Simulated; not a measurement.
# HfNb3F: what a guessed cell relaxes into, part 3 of 3

Aim: relax a trial structure of HfNb3F and see where it ends.

DFT PBE, scalar-relativistic, plane waves, PAW. The steps go on from the part before.

## (5) Final relaxation

The end of the coarse run is made exact in the group found at a tolerance of 0.06 Å and reduced to its primitive cell.

File input.yaml:

```yaml
crystal:
  lattice:
    - [2.7041284399, -5.3481781016, 0.0]
    - [2.7041284399, 5.3481781016, 0.0]
    - [0.0, 0.0, 3.9773660718]
  atoms:
    - { symbol: Hf, position: [0.0, 0.0, 0.5] }
    - { symbol: Nb, position: [0.748263615, 0.251736385, 0.5] }
    - { symbol: Nb, position: [0.251736385, 0.748263615, 0.5] }
    - { symbol: Nb, position: [0.5, 0.5, 0.5] }
    - { symbol: F, position: [0.5, 0.5, 0.0] }
basis:
  ecutwfc: 420
kpoints:
  mp_grid: { grid: [8, 8, 10] }
hamiltonian:
  xc: pbe
scf:
  occupations: { method: gaussian, width: 0.1 }
output:
  forces: true
  stress: true
  eigenvalues: true
relax:
  adjacent_minimum: "off"
  f_tol: 0.01
  max_steps: 80
  cell: { stress_tol: 0.05 }
```

Run with:

```sh
> dft run input.yaml --threads 1 --pin off --max-ram 2560MiB --backend cpu --events-out ev --progress --plain --runs-dir out
```

Standard output:

```text
Warning: RAYON_NUM_THREADS=1 ignored (pool sized by the plan → 1); use --threads N
Engine: dft, x86_64-unknown-linux-gnu
Pseudopotentials: kind: paw
Pseudopotential: Hf, paw, valence charge 26, recommended cutoff 420 eV (normal), Hf.paw
Pseudopotential: Nb, paw, valence charge 13, recommended cutoff 420 eV (normal), Nb.paw
Pseudopotential: F, paw, valence charge 7, recommended cutoff 420 eV (normal), F.paw
Functional definition: PBE
  parameter kappa = 0.804
  parameter beta = 0.06672455060314922
  exchange = pbe_x(kappa = kappa, mu = beta*pi^2/3)
  correlation = pbe_c(beta = beta)
Crystal: 5 atoms, lattice volume = 115.043 Å³
Basis set: ecut = 420 eV, 2209 PW (Γ), exchange–correlation on 90×90×54 points (8 copies of the dense FFT grid, shifted against one another)
Bands: 44, of which v1, the nominal top of the filled ones, is band 36 counted from 1 (35 counted from 0)
Symmetry: 8 space group operations
Space group: Cmmm (ITA 65), of the structure as read, at distance tolerance 4.9e-5 Å
k-points: 126 of 640
Non-local potential: Hf, projectors of the file, l = 0: 3, l = 1: 2, l = 2: 2, l = 3: 3
Non-local potential: Nb, projectors of the file, l = 0: 3, l = 1: 2, l = 2: 2, l = 3: 1
Non-local potential: F, projectors of the file, l = 0: 2, l = 1: 2, l = 2: 1
PAW form: soft (Blöchl's): semilocal exchange-correlation on the pseudo side does not see the compensation charge
PAW one-centre angular grid: Hf, 590 points (default); XC on 64 Gauss nodes
PAW one-centre angular grid: Nb, 590 points (default); XC on 64 Gauss nodes
PAW one-centre angular grid: F, 110 points (default); XC on 64 Gauss nodes
Initial density: superposition of atomic densities (neutral atoms: chi_scale 0, normalization atom), corrected by the library's trained network
Initial wavefunctions: pseudopotential atomic-orbital guess
Functional: x = pbe(κ = 0.804, μ = 0.2195149727645171), c = pbe(β = 0.06672455060314922)
SCF iter   1: F=—  HF=-30179.933250 eV  |F-HF|=—  |Δ(HF+E_count)|=         —  Δρ=1.03e-2  dr2=2.24e-1  ethr=1.77e-3  ⟨swp⟩=4.7  Hψ=18559  notcnv=0
preconditioner: auto → Kerker (q_TF=auto, 2.523 Å⁻¹)  [metal: Δε(μ)=0.003 eV  Ē_g=7.775 eV  σ=0.100 eV  W_gap=0.02  n_scr=28 (ndim 8)  ℏωp=21.3 eV  f_vac=0.000  D(μ)=6.69/eV (n_scr^D=62)]
SCF iter   2: F=—  HF=-30179.910169 eV  |F-HF|=—  |Δ(HF+E_count)|=   2.31e-2  Δρ=5.27e-3  dr2=5.60e-2  ethr=3.11e-4  ⟨swp⟩=1.0  Hψ=6552  notcnv=0  defer=4
SCF iter   3: F=—  HF=-30179.901854 eV  |F-HF|=—  |Δ(HF+E_count)|=   8.32e-3  Δρ=1.29e-3  dr2=3.65e-3  ethr=7.78e-5  ⟨swp⟩=2.0  Hψ=5948  notcnv=0  defer=4
SCF iter   4: F=—  HF=-30179.901603 eV  |F-HF|=—  |Δ(HF+E_count)|=   2.51e-4  Δρ=5.04e-4  dr2=2.96e-4  ethr=5.07e-6  ⟨swp⟩=2.0  Hψ=6801  notcnv=0  defer=4
SCF iter   5: F=—  HF=-30179.901629 eV  |F-HF|=—  |Δ(HF+E_count)|=   2.61e-5  Δρ=2.18e-4  dr2=4.93e-5  ethr=4.12e-7  ⟨swp⟩=2.0  Hψ=7777  notcnv=0  defer=4
SCF iter   6: F=—  HF=-30179.902297 eV  |F-HF|=—  |Δ(HF+E_count)|=   6.68e-4  Δρ=9.36e-5  dr2=1.01e-5  ethr=6.85e-8  ⟨swp⟩=2.0  Hψ=9998  notcnv=0  defer=13
SCF iter   7: F=—  HF=-30179.902289 eV  |F-HF|=—  |Δ(HF+E_count)|=   7.99e-6  Δρ=3.63e-5  dr2=1.23e-6  ethr=1.40e-8  ⟨swp⟩=2.0  Hψ=9836  notcnv=0  defer=13
SCF iter   8: F=-30179.902290 eV  HF=-30179.902290 eV  |F-HF|=1.10e-8  |Δ(HF+E_count)|=   8.26e-7  Δρ=8.50e-6  dr2=8.13e-8  ethr=1.39e-10  ⟨swp⟩=7.8  Hψ=23798  notcnv=0
SCF 1 converged in 8 iterations: F = -30179.902290 eV  dr2 = 8.13e-8
relax step   1: F+E_penalty+E_count = -30179.90229006 eV  Δ(F+E_penalty+E_count) = +0.000e0 eV  max|allowed force component| = 2.857e-5 eV/Å  Δτ_max = 0.0000 Å  P = -0.275 GPa  Ω = 115.043 Å³  (8 SCF iters, dr2 threshold 1.00e-7 eV, accepted)
Crystal: 5 atoms, lattice volume = 114.388 Å³
Basis set: ecut = 420 eV, 2193 PW (Γ), exchange–correlation on 90×90×54 points (8 copies of the dense FFT grid, shifted against one another)
Initial density: handed on by an earlier stage of this run
Initial wavefunctions: those handed on with the density
iter 1 solved again at ethr=5.11e-6 eV; its pass at ethr=3.10e-3 eV (dr2=3.68e-3 eV) is discarded
SCF iter   1: F=—  HF=-30179.903225 eV  |F-HF|=—  |Δ(HF+E_count)|=         —  Δρ=1.26e-3  dr2=3.95e-3  ethr=5.11e-6  ⟨swp⟩=2.1  Hψ=24679  notcnv=0
preconditioner: auto → Kerker (q_TF=auto, 2.526 Å⁻¹)  [metal: Δε(μ)=0.007 eV  Ē_g=7.806 eV  σ=0.100 eV  W_gap=0.04  n_scr=28 (ndim 8)  ℏωp=21.4 eV  f_vac=0.000  D(μ)=6.95/eV (n_scr^D=66)]
SCF iter   2: F=—  HF=-30179.902699 eV  |F-HF|=—  |Δ(HF+E_count)|=   5.26e-4  Δρ=5.56e-4  dr2=1.06e-3  ethr=5.11e-6  ⟨swp⟩=1.9  Hψ=6000  notcnv=0
SCF iter   3: F=—  HF=-30179.902463 eV  |F-HF|=—  |Δ(HF+E_count)|=   2.37e-4  Δρ=2.16e-4  dr2=1.55e-4  ethr=1.48e-6  ⟨swp⟩=2.4  Hψ=7713  notcnv=0
SCF iter   4: F=—  HF=-30179.903098 eV  |F-HF|=—  |Δ(HF+E_count)|=   6.36e-4  Δρ=1.20e-4  dr2=2.44e-5  ethr=2.15e-7  ⟨swp⟩=2.0  Hψ=10085  notcnv=0
SCF iter   5: F=—  HF=-30179.903088 eV  |F-HF|=—  |Δ(HF+E_count)|=   1.05e-5  Δρ=5.97e-5  dr2=4.26e-6  ethr=3.38e-8  ⟨swp⟩=2.0  Hψ=8980  notcnv=0
SCF iter   6: F=-30179.903088 eV  HF=-30179.903088 eV  |F-HF|=1.66e-7  |Δ(HF+E_count)|=   1.82e-7  Δρ=1.59e-5  dr2=2.69e-7  ethr=6.94e-10  ⟨swp⟩=3.2  Hψ=22274  notcnv=0
SCF 2 converged in 6 iterations: F = -30179.903088 eV  dr2 = 2.69e-7
relax step   2: F+E_penalty+E_count = -30179.90308819 eV  Δ(F+E_penalty+E_count) = -7.981e-4 eV  max|allowed force component| = 1.352e-2 eV/Å  Δτ_max = 0.0001 Å  P = +0.243 GPa  Ω = 114.388 Å³  energy of the carried Pulay correction = +5.134e-4 eV  (6 SCF iters, dr2 threshold 5.00e-7 eV, accepted)
Crystal: 5 atoms, lattice volume = 114.656 Å³
Basis set: ecut = 420 eV, 2197 PW (Γ), exchange–correlation on 90×90×54 points (8 copies of the dense FFT grid, shifted against one another)
iter 1 solved again at ethr=1.42e-6 eV; its pass at ethr=3.10e-3 eV (dr2=1.02e-3 eV) is discarded
SCF iter   1: F=—  HF=-30179.902665 eV  |F-HF|=—  |Δ(HF+E_count)|=         —  Δρ=5.73e-4  dr2=1.05e-3  ethr=1.42e-6  ⟨swp⟩=2.5  Hψ=24889  notcnv=0
preconditioner: auto → Kerker (q_TF=auto, 2.525 Å⁻¹)  [metal: Δε(μ)=0.003 eV  Ē_g=7.799 eV  σ=0.100 eV  W_gap=0.02  n_scr=28 (ndim 8)  ℏωp=21.4 eV  f_vac=0.000  D(μ)=6.87/eV (n_scr^D=62)]
SCF iter   2: F=—  HF=-30179.902558 eV  |F-HF|=—  |Δ(HF+E_count)|=   1.07e-4  Δρ=2.44e-4  dr2=2.49e-4  ethr=1.42e-6  ⟨swp⟩=1.3  Hψ=5576  notcnv=0
SCF iter   3: F=—  HF=-30179.903181 eV  |F-HF|=—  |Δ(HF+E_count)|=   6.23e-4  Δρ=9.65e-5  dr2=2.92e-5  ethr=3.46e-7  ⟨swp⟩=2.0  Hψ=8943  notcnv=0
SCF iter   4: F=—  HF=-30179.903174 eV  |F-HF|=—  |Δ(HF+E_count)|=   6.55e-6  Δρ=5.28e-5  dr2=5.06e-6  ethr=4.05e-8  ⟨swp⟩=2.0  Hψ=10074  notcnv=0
SCF iter   5: F=—  HF=-30179.903172 eV  |F-HF|=—  |Δ(HF+E_count)|=   1.89e-6  Δρ=2.53e-5  dr2=7.55e-7  ethr=7.03e-9  ⟨swp⟩=2.2  Hψ=8469  notcnv=0
SCF iter   6: F=-30179.903172 eV  HF=-30179.903172 eV  |F-HF|=3.42e-8  |Δ(HF+E_count)|=   9.50e-8  Δρ=9.30e-6  dr2=8.42e-8  ethr=5.36e-10  ⟨swp⟩=4.2  Hψ=18419  notcnv=0
SCF 3 converged in 6 iterations: F = -30179.903172 eV  dr2 = 8.42e-8
relax step   3: F+E_penalty+E_count = -30179.90317202 eV  Δ(F+E_penalty+E_count) = -8.383e-5 eV  max|allowed force component| = 4.187e-3 eV/Å  Δτ_max = 0.0006 Å  P = +0.026 GPa  Ω = 114.656 Å³  energy of the carried Pulay correction = +2.993e-4 eV  (6 SCF iters, dr2 threshold 3.86e-7 eV, accepted)
Crystal: 5 atoms, lattice volume = 114.687 Å³
iter 1 solved again at ethr=1.38e-7 eV; its pass at ethr=3.10e-3 eV (dr2=9.91e-5 eV) is discarded
SCF iter   1: F=—  HF=-30179.902527 eV  |F-HF|=—  |Δ(HF+E_count)|=         —  Δρ=2.10e-4  dr2=1.10e-4  ethr=1.38e-7  ⟨swp⟩=2.0  Hψ=24303  notcnv=0
preconditioner: auto → Kerker (q_TF=auto, 2.525 Å⁻¹)  [metal: Δε(μ)=0.004 eV  Ē_g=7.800 eV  σ=0.100 eV  W_gap=0.02  n_scr=28 (ndim 8)  ℏωp=21.4 eV  f_vac=0.000  D(μ)=6.88/eV (n_scr^D=62)]
SCF iter   2: F=—  HF=-30179.902518 eV  |F-HF|=—  |Δ(HF+E_count)|=   9.91e-6  Δρ=8.73e-5  dr2=1.95e-5  ethr=1.38e-7  ⟨swp⟩=1.2  Hψ=5572  notcnv=0
SCF iter   3: F=—  HF=-30179.903183 eV  |F-HF|=—  |Δ(HF+E_count)|=   6.66e-4  Δρ=2.68e-5  dr2=1.32e-6  ethr=2.71e-8  ⟨swp⟩=2.0  Hψ=9824  notcnv=0
SCF iter   4: F=—  HF=-30179.903183 eV  |F-HF|=—  |Δ(HF+E_count)|=   1.30e-7  Δρ=1.21e-5  dr2=2.05e-7  ethr=1.83e-9  ⟨swp⟩=2.0  Hψ=10080  notcnv=0
SCF iter   5: F=—  HF=-30179.903183 eV  |F-HF|=—  |Δ(HF+E_count)|=   9.11e-8  Δρ=5.32e-6  dr2=3.65e-8  ethr=2.84e-10  ⟨swp⟩=2.0  Hψ=10003  notcnv=0
SCF iter   6: F=-30179.903183 eV  HF=-30179.903183 eV  |F-HF|=1.90e-9  |Δ(HF+E_count)|=   1.26e-8  Δρ=2.73e-6  dr2=1.07e-8  ethr=4.46e-11  ⟨swp⟩=4.0  Hψ=17762  notcnv=0
SCF 4 converged in 6 iterations: F = -30179.903183 eV  dr2 = 1.07e-8
relax step   4: F+E_penalty+E_count = -30179.90318285 eV  Δ(F+E_penalty+E_count) = -1.083e-5 eV  max|allowed force component| = 1.807e-3 eV/Å  Δτ_max = 0.0004 Å  P = -0.000 GPa  Ω = 114.687 Å³  energy of the carried Pulay correction = +2.730e-4 eV  (6 SCF iters, dr2 threshold 3.21e-8 eV, accepted)
Initial wavefunctions: pseudopotential atomic-orbital guess (no wavefunctions were taken with the density)
iter 1 solved again at ethr=3.75e-8 eV; its pass at ethr=3.10e-3 eV (dr2=2.70e-5 eV) is discarded
SCF iter   1: F=—  HF=-30179.902247 eV  |F-HF|=—  |Δ(HF+E_count)|=         —  Δρ=2.75e-5  dr2=3.34e-7  ethr=3.75e-8  ⟨swp⟩=3.5  Hψ=34624  notcnv=0
preconditioner: auto → Kerker (q_TF=auto, 2.525 Å⁻¹)  [metal: Δε(μ)=0.002 eV  Ē_g=7.799 eV  σ=0.100 eV  W_gap=0.01  n_scr=28 (ndim 8)  ℏωp=21.4 eV  f_vac=0.000  D(μ)=6.89/eV (n_scr^D=62)]
SCF iter   2: F=—  HF=-30179.902915 eV  |F-HF|=—  |Δ(HF+E_count)|=   6.69e-4  Δρ=1.13e-5  dr2=7.14e-8  ethr=4.63e-10  ⟨swp⟩=3.0  Hψ=12859  notcnv=0
SCF iter   3: F=—  HF=-30179.902915 eV  |F-HF|=—  |Δ(HF+E_count)|=   9.91e-9  Δρ=7.45e-6  dr2=2.96e-8  ethr=9.91e-11  ⟨swp⟩=1.0  Hψ=5544  notcnv=0
SCF iter   4: F=—  HF=-30179.902915 eV  |F-HF|=—  |Δ(HF+E_count)|=   9.02e-9  Δρ=8.92e-7  dr2=1.32e-9  ethr=4.11e-11  ⟨swp⟩=2.0  Hψ=9271  notcnv=0
SCF iter   5: F=—  HF=-30179.902915 eV  |F-HF|=—  |Δ(HF+E_count)|=  7.09e-10  Δρ=5.40e-7  dr2=5.13e-10  ethr=1.83e-12  ⟨swp⟩=2.0  Hψ=10023  notcnv=0
SCF iter   6: F=—  HF=-30179.902915 eV  |F-HF|=—  |Δ(HF+E_count)|=  1.46e-11  Δρ=2.33e-7  dr2=9.54e-11  ethr=1.00e-12  ⟨swp⟩=1.0  Hψ=5545  notcnv=0
SCF iter   7: F=-30179.902915 eV  HF=-30179.902915 eV  |F-HF|=1.46e-11  |Δ(HF+E_count)|=  1.82e-11  Δρ=7.95e-8  dr2=5.75e-12  ethr=1.00e-12  ⟨swp⟩=4.0  Hψ=16780  notcnv=0
SCF 5 converged in 7 iterations: F = -30179.902915 eV  dr2 = 5.75e-12
relax step   5: F+E_penalty+E_count = -30179.90291541 eV  Δ(F+E_penalty+E_count) = +2.674e-4 eV  max|allowed force component| = 1.835e-3 eV/Å  Δτ_max = 0.0000 Å  P = -0.005 GPa  Ω = 114.687 Å³  stress off target by 4.44e-2 GPa  SCF on the basis re-selected at this cell (its energy is not comparable with the rows above)  (7 SCF iters)
basis re-selected at this cell: Δ(F+E_penalty+E_count) = +2.674e-4 eV, ΔP = -0.004 GPa vs the last step (what re-selecting the basis moved, of the pressure what is left beyond the Pulay correction that the steps carried, after the strain that the cell walked since its last selection, with what the two solves' SCF thresholds leave and, on support functions, any second-order correction that the steps lacked; it is no measure of the basis error at this ecutwfc). This SCF's stress stands 4.44e-2 GPa from its target on what of the cell is left free (relax.cell.stress_tol is 5.00e-2 GPa) and its largest allowed force component is 1.83e-3 eV/Å (relax.f_tol is 1.00e-2 eV/Å): within both
SCF converged after 7 iterations
Free energy (F): -30179.902915 eV
Harris-Foulkes:  -30179.902915 eV  (|F-HF|=1.46e-11)
Internal energy: -30179.868482 eV  (E = F + TS)
E sigma→0 (E₀):  -30179.885699 eV
Entropy (-TS):   -0.034433 eV (-6.887 meV/atom)
Fermi energy:    11.974676 eV
--- Per-component energies (eV) ---
  E_band       = -622.702243
  E_kinetic    = 1812.951904
  E_local      = -10701.439296  (includes V_loc(G=0)·N_el)
  E_nonlocal   = -803.925686
  E_hartree    = 4519.483035
  E_xc         = -900.261057
  E_vxc        = -999.019714  (∫ρ·V_xc dr)
  E_paw        = -16350.871431  (= ΣΔE_a)
  E_vpaw       = 1029.762379  (= ΣTr[D̂ρ^β])
  E_aug_tail   = 0.002088  (compensation charges beyond the density's cutoff)
  E_ewald      = -7755.808039
  E_smearing   = -0.034433  (= −TS)
  E_closure    = -0.000000  (closes the sum)
  Σ components = -30179.902915   (vs F -30179.902915, Δ=0.00e0)
--- Forces (eV/Å), atoms counted from 1 ---
  atom   1  Hf    -0.00000000     0.00000000     0.00000000
  atom   2  Nb     0.00000000     0.00183475     0.00000000
  atom   3  Nb     0.00000000    -0.00183475    -0.00000000
  atom   4  Nb     0.00000000    -0.00000000     0.00000000
  atom   5  F      0.00000000     0.00000000     0.00000000
  max |Σ_I F_I| component: 3.16e-30 eV/Å
--- Stress (GPa, compression-positive) ---
       -0.044444       0.000000      -0.000000
        0.000000       0.037035       0.000000
       -0.000000       0.000000      -0.006211
  P = ⅓ Tr σ = -0.0045 GPa (-0.045 kbar)
--- Band table (eV; the first three rows and the last of 126) ---
  k-point 0: bands = ["-50.0734", "-42.9795", "-42.7742", "-42.6202", "-19.7572", "-19.6745", "-19.5426", "-19.4630", "-18.9169", "-18.7984", "-18.7716", "-18.7691", "-18.7192", "-18.1625", "-18.0907", "-18.0079", "-13.7779", "-0.0781", "-0.0758", "-0.0668", "-0.0438", "-0.0417", "-0.0140", "-0.0124", "5.1287", "5.2458", "5.2886", "7.0474", "9.3556", "9.9975", "10.0030", "10.0364", "10.4009", "10.5335", "11.1048", "11.2441", "12.1690", "12.7116", "13.1965", "13.4288", "13.6499", "13.6746", "14.1675", "14.1681"]
  k-point 1: bands = ["-50.0733", "-42.9791", "-42.7740", "-42.6201", "-19.7566", "-19.6739", "-19.5423", "-19.5187", "-18.9221", "-18.8015", "-18.7712", "-18.7689", "-18.7216", "-18.1623", "-18.0906", "-18.0077", "-13.6578", "-0.0786", "-0.0754", "-0.0665", "-0.0439", "-0.0418", "-0.0140", "-0.0124", "4.8551", "5.1775", "5.2227", "7.1190", "9.3602", "10.0161", "10.0205", "10.0444", "10.4654", "10.5413", "11.1478", "11.2121", "12.2942", "12.8104", "13.2059", "13.3884", "13.6708", "13.6837", "14.1766", "14.3551"]
  k-point 2: bands = ["-50.0732", "-42.9779", "-42.7735", "-42.6198", "-19.7552", "-19.6722", "-19.6577", "-19.5414", "-18.9342", "-18.8093", "-18.7701", "-18.7683", "-18.7279", "-18.1617", "-18.0900", "-18.0072", "-13.3468", "-0.0799", "-0.0746", "-0.0657", "-0.0441", "-0.0420", "-0.0140", "-0.0124", "4.1857", "5.0092", "5.0602", "7.3113", "9.3725", "10.0529", "10.0695", "10.0725", "10.5243", "10.6570", "10.9153", "11.4683", "12.6080", "13.0603", "13.2700", "13.3707", "13.7584", "13.8393", "14.1955", "14.7032"]
  k-point 125: bands = ["-50.0727", "-42.9532", "-42.8152", "-42.5981", "-19.9788", "-19.7372", "-19.5359", "-19.4666", "-18.9494", "-18.9488", "-18.9221", "-18.9065", "-18.7102", "-18.0895", "-18.0780", "-17.9490", "-12.5377", "-0.0832", "-0.0721", "-0.0641", "-0.0447", "-0.0425", "-0.0131", "-0.0109", "2.6308", "4.6076", "4.7061", "8.3874", "8.9492", "9.3802", "10.1535", "10.1564", "10.7600", "11.0552", "11.7450", "11.9512", "12.3080", "12.3555", "14.0986", "14.2083", "14.9237", "15.1022", "15.1687", "15.2694"]
--- Relaxed structure (4 steps of the walk, 4 accepted, 1 SCFs on fresh bases) ---
  F+E_penalty+E_count = -30179.90291541 eV   max|allowed force component| = 1.835e-3 eV/Å   (the final SCF, on the basis selected at the relaxed cell)
  cell:  # Å, volume = 114.6866 Å³
    - [2.695830454130301, -5.352108816518934, 5.0078553120565496e-33]
    - [2.695830454130301, 5.352108816518934, 5.603883638475198e-34]
    - [3.780022453406853e-33, -1.6537598233654983e-33, 3.9743425343754595]
  atoms:
    - { symbol: Hf, position: [-1.0136182377333113e-21, 1.0136182377332526e-21, 0.5] }
    - { symbol: Nb, position: [0.748180269869107, 0.2518197301308932, 0.5] }
    - { symbol: Nb, position: [0.2518197301308932, 0.748180269869107, 0.5] }
    - { symbol: Nb, position: [0.5, 0.5, 0.5] }
    - { symbol: F, position: [0.5, 0.5, -3.186457988537617e-35] }
```

Wall time 2.7 min (1 thread of Intel Xeon Platinum 8259CL at 2.50GHz (Skylake/Cascade Lake), shared host); peak memory 0.8 GiB.

The steps of the relaxation:

```
step  E - E(step 1) (eV/cell)  largest force component (eV/Å)  pressure (GPa)  volume (Å³)
   1                   0.0000                          0.0000           -0.27       115.04
   2                  -0.0008                          0.0135            0.24       114.39
   3                  -0.0009                          0.0042            0.03       114.66
   4                  -0.0009                          0.0018            0.00       114.69
   5                  -0.0006                          0.0018            0.00       114.69
```

Step 1 is the start. Step 5 repeats the geometry before it on a plane-wave basis chosen anew for that cell, so its energy need not be comparable with the rows above.

Lengths and angles in the start's conventional setting:

|  | before | after | change |
| --- | --- | --- | --- |
| a (Å) | 5.408 | 5.392 | -0.3 % |
| b (Å) | 10.696 | 10.704 | +0.1 % |
| c (Å) | 3.977 | 3.974 | -0.1 % |
| volume (Å³/atom) | 23.01 | 22.94 | -0.3 % |
| shortest distance (Å) | 1.989 | 1.987 | -0.1 % |
| space group (0.01 Å) | Cmmm | Cmmm | same |

Forces and stress were held to the start's 8 operations: a distortion of lower symmetry was not tested.

## (6) Changed: preconditioner ldos, accuracy medium

File input.yaml:

```yaml
crystal:
  lattice:
    - [2.6958304541, -5.3521088165, 0.0]
    - [2.6958304541, 5.3521088165, 0.0]
    - [0.0, 0.0, 3.9743425344]
  atoms:
    - { symbol: Hf, position: [0.0, 0.0, 0.5] }
    - { symbol: Nb, position: [0.7481802699, 0.2518197301, 0.5] }
    - { symbol: Nb, position: [0.2518197301, 0.7481802699, 0.5] }
    - { symbol: Nb, position: [0.5, 0.5, 0.5] }
    - { symbol: F, position: [0.5, 0.5, 0.0] }
basis:
  ecutwfc: 420
kpoints:
  mp_grid: { grid: [8, 8, 10] }
hamiltonian:
  xc: pbe
scf:
  occupations: { method: gaussian, width: 0.1 }
  mixing: { preconditioner: ldos }
output:
  forces: true
  eigenvalues: true
  stress: true
accuracy: medium
```

Run with:

```sh
> dft run input.yaml --threads 1 --pin off --max-ram 2560MiB --backend cpu --events-out ev --progress --plain --runs-dir out
```

Standard output, shortened:

```text
Warning: RAYON_NUM_THREADS=1 ignored (pool sized by the plan → 1); use --threads N
[...]
[... 5 set-up lines as earlier in the session ...]
[...]
Crystal: 5 atoms, lattice volume = 114.687 Å³
[...]
  atom   2  Nb     0.00000000     0.00185471     0.00000000
  atom   3  Nb     0.00000000    -0.00185471    -0.00000000
  atom   4  Nb     0.00000000    -0.00000000     0.00000000
  atom   5  F     -0.00000000     0.00000000     0.00000000
[...]
--- Stress (GPa, compression-positive) ---
       -0.044260      -0.000000      -0.000000
       -0.000000       0.036767       0.000000
       -0.000000       0.000000      -0.006385
  P = ⅓ Tr σ = -0.0046 GPa (-0.046 kbar)
--- Band table (eV; the first three rows and the last of 126) ---
[...]
```

Run time: 33 s. Hardware: 1 thread of Intel Xeon Platinum 8259CL at 2.50GHz (Skylake/Cascade Lake), shared host; peak memory 0.75 GiB.

| run | ending | energy change | pressure (GPa) | gap (eV) | force (eV/Å) | cycles | time |
| --- | --- | --- | --- | --- | --- | --- | --- |
| step 5 | converged | 0 | 0.0 | 0.00 | 0.00 | - | 2.7 min |
| variant | converged | 0.0 meV/atom | 0.0 | 0.00 | 0.00 | 9 | 33 s |

The changed input (mixing and accuracy level) leaves the energy the same to the digits printed.

## (7) Summary of results

The summary covers parts 1 to 3. Changes of volume or cell count from the first structure of part 1.

| quantity | value |
| --- | --- |
| symmetry at the end (tolerance 0.05 Å) | space group Cmmm (No. 65) |
| conventional cell | a = 5.392 Å, b = 10.704 Å, c = 3.974 Å, α = 90.00°, β = 90.00°, γ = 90.00° |
| volume | 22.94 Å³/atom |
| energy over the elements (uncorrected; H, N, O, F and Cl as molecules) | +0.78 eV/atom |
| gap on the mesh | none (metal) |

The space group Cmmm (No. 65) is kept, and the volume per atom shrinks by 30.0 % from the first guess. The formation energy is positive, so the separate elements lie lower. No finished test with a distortion of lower symmetry is shown, so the end may be a saddle point. The runs treat Hf without spin-orbit coupling. Some metallic runs here have no spin polarisation while others do, so their energies compare only roughly. Where forces pass 15 eV/Å atoms stand far too close, the PAW spheres overlap strongly and those numbers are rough. Other magnetic orders were not searched.
